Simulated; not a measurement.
**Rh: a trial structure relaxed**

Aim: relax Rh from this start, trigonal selenium type (P3_121, No. 152), and see where it ends.

Computed with an electronic-structure code (DFT PBE, scalar-relativistic, plane waves, PAW, unless a step's input says otherwise).

## 1. The structure to begin with

It takes space group P3_121 (No. 152, trigonal). Conventional cell: a = 3.501 Å, b = 3.501 Å, c = 3.972 Å, α = 90.00°, β = 90.00°, γ = 120.00°. Around Rh (site symmetry 2) lie 2 Rh at 1.90 Å.

As a file:

```cif
data_structure
_symmetry_space_group_name_H-M 'P 1'
_symmetry_Int_Tables_number 1
_cell_length_a 3.5014
_cell_length_b 3.5014
_cell_length_c 3.9725
_cell_angle_alpha 90.000
_cell_angle_beta 90.000
_cell_angle_gamma 120.000
_cell_volume 42.18
loop_
_atom_site_label
_atom_site_type_symbol
_atom_site_fract_x
_atom_site_fract_y
_atom_site_fract_z
_atom_site_occupancy
Rh1 Rh 0.22540 0.00000 0.33333 1
Rh2 Rh 0.00000 0.22540 0.66667 1
Rh3 Rh 0.77460 0.77460 0.00000 1
```

## 2. A first look at the start

input.yaml reads:

```yaml
crystal:
  lattice:
    - [3.5014185697, 0.0, 0.0]
    - [-1.7507092849, 3.0323174307, 0.0]
    - [0.0, 0.0, 3.9724765768]
  atoms:
    - { symbol: Rh, position: [0.2254, 0.0, 0.3333333333] }
    - { symbol: Rh, position: [0.0, 0.2254, 0.6666666667] }
    - { symbol: Rh, position: [0.7746, 0.7746, 0.0] }
basis:
  ecutwfc: 420
kpoints:
  mp_grid: { grid: [6, 6, 4] }
hamiltonian:
  xc: pbe
scf:
  occupations: { method: gaussian, width: 0.1 }
  lower_state_search: "off"
output:
  forces: true
  stress: true
  eigenvalues: true
```

Output (excerpt; [...] marks lines left out):

```text
[...]
SCF converged after 7 iterations
Free energy (F): -19196.886863 eV
[...]
E sigma→0 (E₀):  -19196.878815 eV
Entropy (-TS):   -0.016096 eV (-5.365 meV/atom)
Fermi energy:    22.634636 eV
[...]
--- Forces (eV/Å), atoms counted from 1 ---
  atom   1  Rh    21.51597937     0.00000000     0.00000000
  atom   2  Rh   -10.75798969    18.63338472    -0.00000000
  atom   3  Rh   -10.75798969   -18.63338472    -0.00000000
[...]
--- Stress (GPa, compression-positive) ---
      101.101768       0.000000       0.000000
        0.000000     101.101768       0.000000
        0.000000       0.000000     215.734342
  P = ⅓ Tr σ = 139.3126 GPa (1393.126 kbar)
--- Band table (eV; the first three rows and the last of 24) ---
[...]
```

It took 1.6 s on 1 thread of an x86-64 CPU, shared host; peak memory 0.42 GiB.

From the probe: pressure 139.3 GPa, largest force 21.52 eV/Å, gap on this mesh none (metal). With stress or forces this large, a rough relaxation on a coarse mesh goes ahead of the careful one.

(Part 1 of 3 ends here.)
